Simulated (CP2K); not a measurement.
# Si2H4F2 (SMILES F[SiH2][SiH2]F): PBE/DZVP-MOLOPT-SR-GTH (core potential), part 2 of 2

CP2K 2026.2.

### 3 The triplet at the same level

File qs.inp:

```
&GLOBAL
 PROJECT_NAME qs
 RUN_TYPE ENERGY
 PRINT_LEVEL MEDIUM
&END GLOBAL
&FORCE_EVAL
 METHOD QUICKSTEP
 &DFT
  BASIS_SET_FILE_NAME BASIS_MOLOPT
  POTENTIAL_FILE_NAME GTH_POTENTIALS
  CHARGE 0
  MULTIPLICITY 3
  UKS T
  &QS
   METHOD GPW
   EPS_DEFAULT 1.0E-10
  &END QS
  ! real-space grids
  &MGRID
   CUTOFF 400
   REL_CUTOFF 50
   NGRIDS 4
  &END MGRID
  &POISSON
   PERIODIC NONE
   POISSON_SOLVER MULTIPOLE
  &END POISSON
  &SCF
   SCF_GUESS ATOMIC
   EPS_SCF 1.0E-05
   MAX_SCF 40
   &OT ON
    MINIMIZER DIIS
    PRECONDITIONER FULL_ALL
   &END OT
   &OUTER_SCF
    EPS_SCF 1.0E-05
    MAX_SCF 2
   &END OUTER_SCF
  &END SCF
  ! functional
  &XC
   &XC_FUNCTIONAL PBE
   &END XC_FUNCTIONAL
  &END XC
  ! extra output
  &PRINT
   &MOMENTS
    PERIODIC F
    REFERENCE COM
    MAX_MOMENT 1
   &END MOMENTS
   &MO_CUBES
    NLUMO 2
    NHOMO -1
    WRITE_CUBE F
   &END MO_CUBES
   &HIRSHFELD OFF
   &END HIRSHFELD
  &END PRINT
 &END DFT
 ! atoms, cell and kinds
 &SUBSYS
  &CELL
   ABC [angstrom] 10.7 10.9 9.8
   PERIODIC NONE
  &END CELL
  &COORD
   UNIT bohr
   F     -3.6562421     2.2786318    -0.5187298
   Si    -0.6761440     2.1318000     0.0234326
   Si     0.6776558    -2.0968401     0.0833369
   F      0.5310130    -3.2919029    -2.7000407
   H      0.6426959     3.6173137    -1.9596460
   H     -0.1885947     3.2951154     2.5352566
   H      3.3538859    -2.1996412     0.9361703
   H     -0.9015883    -3.6696592     1.7891927
  &END COORD
  &TOPOLOGY
   &CENTER_COORDINATES
   &END CENTER_COORDINATES
  &END TOPOLOGY
  &KIND F
   BASIS_SET DZVP-MOLOPT-SR-GTH-q7
   POTENTIAL GTH-PBE-q7
  &END KIND
  &KIND Si
   BASIS_SET DZVP-MOLOPT-SR-GTH-q4
   POTENTIAL GTH-PBE-q4
  &END KIND
  &KIND H
   BASIS_SET DZVP-MOLOPT-SR-GTH-q1
   POTENTIAL GTH-PBE-q1
  &END KIND
 &END SUBSYS
&END FORCE_EVAL
```

Run with:

```sh
$ OMP_NUM_THREADS=1 cp2k.psmp -i qs.inp > qs.out 2>&1
```

The log of the run:

```text
CP2K| version string:                                       CP2K version 2026.2
 CP2K| Input file name                                                    qs.inp

 GLOBAL| Basis set file name                                        BASIS_MOLOPT
 GLOBAL| Potential file name                                      GTH_POTENTIALS
 GLOBAL| Coordinate file name                                      __STD_INPUT__
 GLOBAL| Method name                                                        CP2K
 GLOBAL| Project name                                                         qs
 GLOBAL| Run type                                                         ENERGY
 GLOBAL| FFT library                                                       FFTW3
 GLOBAL| Diagonalization library                                       ScaLAPACK
 GLOBAL| Global print level                                               MEDIUM
 GLOBAL| Total number of message passing processes                             1
 GLOBAL| Number of threads for this process                                    1
 GLOBAL| CPU model name                                                  UNKNOWN

 CELL| Volume [angstrom^3]:                                          1142.974000
 CELL| Vector a [angstrom]:      10.700     0.000     0.000   |a| =    10.700000
 CELL| Vector b [angstrom]:       0.000    10.900     0.000   |b| =    10.900000
 CELL| Vector c [angstrom]:       0.000     0.000     9.800   |c| =     9.800000
 CELL| Angle (b,c), alpha [degree]:                                    90.000000
 CELL| Angle (a,c), beta  [degree]:                                    90.000000
 CELL| Angle (a,b), gamma [degree]:                                    90.000000
 CELL| Numerically orthorhombic:                                             YES
 CELL| Periodicity                                                          NONE

 GENERATE|  Preliminary Number of Bonds generated:                             0
 GENERATE|  Achieved consistency in connectivity generation.

 PW_GRID| Information for grid number                                          1
 PW_GRID| Cutoff [a.u.]                                                     26.8
 PW_GRID| spherical cutoff:                                                   NO
 PW_GRID|   Bounds   1              0      49                Points:          50
 PW_GRID|   Bounds   2              0      49                Points:          50
 PW_GRID|   Bounds   3              0      49                Points:          50
 PW_GRID| Volume element (a.u.^3)  0.6171E-01     Volume (a.u.^3)      7713.1710
 PW_GRID| Grid span                                                    HALFSPACE

 DFT| Spin unrestricted (spin-polarized) Kohn-Sham calculation               UKS
 DFT| Multiplicity                                                             3
 DFT| Number of spin states                                                    2
 DFT| Charge                                                                   0
 DFT| Self-interaction correction (SIC)                                       NO
 DFT| Cutoffs: density                                              1.000000E-10
 DFT|          gradient                                             1.000000E-10
 DFT|          tau                                                  1.000000E-10
 DFT|          cutoff_smoothing_range                               0.000000E+00
 DFT| XC density smoothing                                                  NONE
 DFT| XC derivatives                                                          PW

 FUNCTIONAL| PBE:

 QS| Method:                                                                 GPW
 QS| Density plane wave grid type                        NON-SPHERICAL FULLSPACE
 QS| Number of grid levels:                                                    4
 QS| Density cutoff [a.u.]:                                                200.0
 QS| Multi grid cutoff [a.u.]: 1) grid level                               200.0
 QS|                           2) grid level                                66.7
 QS|                           3) grid level                                22.2
 QS|                           4) grid level                                 7.4
 QS| Grid level progression factor:                                          3.0
 QS| Relative density cutoff [a.u.]:                                        25.0
 QS| Interaction thresholds: eps_pgf_orb:                                1.0E-05
 QS|                         eps_filter_matrix:                          0.0E+00
 QS|                         eps_core_charge:                            1.0E-12
 QS|                         eps_rho_gspace:                             1.0E-10
 QS|                         eps_rho_rspace:                             1.0E-10
 QS|                         eps_gvg_rspace:                             1.0E-05
 QS|                         eps_ppl:                                    1.0E-02
 QS|                         eps_ppnl:                                   1.0E-07

 ATOMIC KIND INFORMATION

  1. Atomic kind: F                                     Number of atoms:       2

     Orbital Basis Set                                     DZVP-MOLOPT-SR-GTH-q7

       Number of orbital shell sets:                                           1
       Number of orbital shells:                                               5
       Number of primitive Cartesian functions:                                5
[... 155 lines left out ...]
  Step     Update method      Time    Convergence         Total energy    Change
[... 3 lines left out ...]
  Decoupling Energy:                                               0.0046826259
[... 3 lines left out ...]
  Decoupling Energy:                                               0.0000275953
[... 3 lines left out ...]
  Decoupling Energy:                                               0.0000886049
[... 3 lines left out ...]
  Decoupling Energy:                                               0.0001456238
[... 3 lines left out ...]
  Decoupling Energy:                                               0.0001457754
[... 3 lines left out ...]
  Decoupling Energy:                                               0.0001339749
[... 3 lines left out ...]
  Decoupling Energy:                                               0.0001257273
[... 3 lines left out ...]
  Decoupling Energy:                                               0.0001162593
[... 3 lines left out ...]
  Decoupling Energy:                                               0.0001149890
[... 3 lines left out ...]
  Decoupling Energy:                                               0.0001165932
[... 3 lines left out ...]
  Decoupling Energy:                                               0.0001210478
[... 3 lines left out ...]
  Decoupling Energy:                                               0.0001227756
[... 3 lines left out ...]
  Decoupling Energy:                                               0.0001241512
[... 3 lines left out ...]
  Decoupling Energy:                                               0.0001253522
[... 3 lines left out ...]
  Decoupling Energy:                                               0.0001264881
[... 3 lines left out ...]
  Decoupling Energy:                                               0.0001275695
[... 3 lines left out ...]
  Decoupling Energy:                                               0.0001285932
[... 3 lines left out ...]
  Decoupling Energy:                                               0.0001295526
[... 3 lines left out ...]
  Decoupling Energy:                                               0.0001304403
[... 3 lines left out ...]
  Decoupling Energy:                                               0.0001312484
[... 12 lines left out ...]
  Hartree energy:                                              66.53888966867834
[... 2 lines left out ...]
  Total energy:                                               -58.58529813759441
[... 14 lines left out ...]
  Step     Update method      Time    Convergence         Total energy    Change
[... 3 lines left out ...]
  Decoupling Energy:                                               0.0001328086
[... 3 lines left out ...]
  Decoupling Energy:                                               0.0001335478
[... 3 lines left out ...]
  Decoupling Energy:                                               0.0001328572
[... 3 lines left out ...]
  Decoupling Energy:                                               0.0001307021
[... 3 lines left out ...]
  Decoupling Energy:                                               0.0001330021
[... 3 lines left out ...]
  Decoupling Energy:                                               0.0001227850
[... 3 lines left out ...]
  Decoupling Energy:                                               0.0001009206
[... 3 lines left out ...]
  Decoupling Energy:                                               0.0000849933
[... 1 line left out ...]
  Decoupling Energy:                                               0.0000854338
    17 OT DIIS     0.15E+00    2.2     0.00014912       -58.5960847827  9.30E-06
  Decoupling Energy:                                               0.0000849825
    18 OT DIIS     0.15E+00    2.2     0.00004365       -58.5960997876 -1.50E-05
  Decoupling Energy:                                               0.0000848851
    19 OT DIIS     0.15E+00    2.2     0.00001865       -58.5961010086 -1.22E-06
  Decoupling Energy:                                               0.0000848416
    20 OT DIIS     0.15E+00    2.3     0.00000928       -58.5961011873 -1.79E-07

  *** SCF run converged in    20 steps ***

  Electronic density on regular grids:        -25.9999998415        0.0000001585
  Core density on regular grids:               25.9999999980       -0.0000000020
  Total charge density on r-space grids:        0.0000001565
  Total charge density g-space grids:           0.0000001565

  Overlap energy of the core charge distribution:               0.00000004621361
  Self energy of the core charge distribution:               -154.78274613648531
  Core Hamiltonian energy:                                     42.78712821949946
  Hartree energy:                                              66.53429468057988
  Exchange-correlation energy:                                -13.13477799713368

  Total energy:                                               -58.59610118732604

  outer SCF iter =    2 RMS gradient =   0.93E-05 energy =        -58.5961011873
  outer SCF loop converged in   2 iterations or   60 steps

  Integrated spin density:                                          1.9999999987
  Integrated absolute spin density:                                 2.0093718011
  Ideal and single determinant S**2 :                    2.000000       2.002646

 !-----------------------------------------------------------------------------!
                     Mulliken Population Analysis

 #  Atom  Element  Kind  Atomic population (alpha,beta) Net charge  Spin moment
       1     F        1         3.643724     3.594821    -0.238545     0.048902
       2     Si       2         2.366068     1.543514     0.090418     0.822554
       3     Si       2         2.365585     1.543220     0.091196     0.822365
[... 4 lines of this table left out ...]
       8     H        3         0.486107     0.441614     0.072279     0.044494
 # Total charge and spin       14.000000    12.000000    -0.000000     2.000000

 !-----------------------------------------------------------------------------!

 ELECTRIC/MAGNETIC MOMENTS
  Reference Point [Bohr]              9.68684757     10.14985093      8.78374171
  Charges
    Electronic=    -26.00000000    Core=    26.00000000    Total=    -0.00000000
  Dipoles are based on the traditional operator.
  Dipole moment [Debye]
    X=  0.9413521E+00 Y=  0.3164794E+00 Z=  0.9993025E+00  Total=      1.4088678

  Eigenvalues of the occupied subspace spin            1
 ---------------------------------------------
      -1.11162505     -1.11079890     -0.56308204     -0.50745057
      -0.43305904     -0.42397119     -0.42269779     -0.40864262
      -0.40700328     -0.38956285     -0.32746404     -0.32418974
      -0.30631846     -0.09676671
 Fermi Energy [eV] :   -2.633156

  Eigenvalues of the occupied subspace spin            2
 ---------------------------------------------
      -1.10378599     -1.10305792     -0.53369756     -0.49694899
      -0.41798689     -0.41294888     -0.40493924     -0.40199519
      -0.40026047     -0.37821292     -0.31690067     -0.31335683
 Fermi Energy [eV] :   -8.526873

  Using OT eigensolver for additional unoccupied orbitals spin            1
  Lowest Eigenvalues of the unoccupied subspace spin            1
 -----------------------------------------------------
 OT| Eigensolver reached convergence in 163 iterations
      -0.07434140     -0.01847449

  Using OT eigensolver for additional unoccupied orbitals spin            2
  Lowest Eigenvalues of the unoccupied subspace spin            2
 -----------------------------------------------------
 OT| Eigensolver reached convergence in 183 iterations
      -0.26034856     -0.05193459

 HOMO - LUMO gap [eV] :    0.610224
 HOMO - LUMO gap [eV] :    1.442429

 ENERGY| Total FORCE_EVAL ( QS ) energy [hartree]            -58.596101187326042

 MEMORY| Estimated peak process memory [MiB]                                1102

 -------------------------------------------------------------------------------
 ----                             MULTIGRID INFO                            ----
 -------------------------------------------------------------------------------
 count for grid        1:           7328          cutoff [a.u.]          200.00
 count for grid        2:           4016          cutoff [a.u.]           66.67
 count for grid        3:           3280          cutoff [a.u.]           22.22
 count for grid        4:            693          cutoff [a.u.]            7.41
 total gridlevel count  :          15317

 -------------------------------------------------------------------------------
 -                                                                             -
 -                                T I M I N G                                  -
 -                                                                             -
 -------------------------------------------------------------------------------
 SUBROUTINE                       CALLS  ASD         SELF TIME        TOTAL TIME
                                MAXIMUM       AVERAGE  MAXIMUM  AVERAGE  MAXIMUM
 CP2K                                 1  1.0    0.079    0.079  136.145  136.145
 qs_energies                          1  2.0    0.000    0.000  135.698  135.698
 scf_env_do_scf                       1  3.0    0.000    0.000  134.127  134.127
 scf_env_do_scf_inner_loop           60  4.0    0.004    0.004  130.269  130.269
 qs_ks_update_qs_env                 62  5.0    0.000    0.000  112.398  112.398
 rebuild_ks_matrix                   60  6.0    0.000    0.000  112.393  112.393
 qs_ks_build_kohn_sham_matrix        60  7.0    0.007    0.007  112.393  112.393
 qs_vxc_create                       60  8.0    0.001    0.001   91.203   91.203
 xc_vxc_pw_create                    60  9.0    1.195    1.195   91.202   91.202
 fft_wrap_pw1pw2                   1991 10.4    0.028    0.028   87.438   87.438
 fft_wrap_pw1pw2_200               1265 11.9    8.209    8.209   85.045   85.045
 xc_pw_derive                       720 11.0    0.006    0.006   52.753   52.753
 xc_rho_set_and_dset_create          60 10.0    1.165    1.165   50.242   50.242
 fft3d_s                           1992 12.4   46.709   46.709   46.719   46.719
 xc_pw_divergence                   120 10.0    0.003    0.003   38.970   38.970
 -------------------------------------------------------------------------------

 -------------------------------------------------------------------------------
```

It took 2.3 min on 1 thread of Arm Neoverse V2, shared host; peak memory 1.1 GiB.

### 4 Summary of results

This closing draws on all 2 parts.

At PBE/DZVP-MOLOPT-SR-GTH (core potential):

| quantity | value |
| --- | --- |
| singlet: total energy | -58.77806 Eh |
| singlet: dipole moment | 1.94 D |
| singlet: HOMO energy | -7.18 eV |
| singlet: LUMO energy | -1.76 eV |
| singlet: HOMO–LUMO gap | 5.41 eV |
| triplet: total energy | -58.59610 Eh |
| triplet: dipole moment | 1.41 D |
| triplet: HOMO energy (highest over α and β) | -2.63 eV |
| triplet: ⟨S²⟩ | 2.003 |
| vertical energy of the triplet above the singlet | 4.951 eV |

At this shape the triplet lies 4.95 eV (478 kJ/mol) above the singlet.
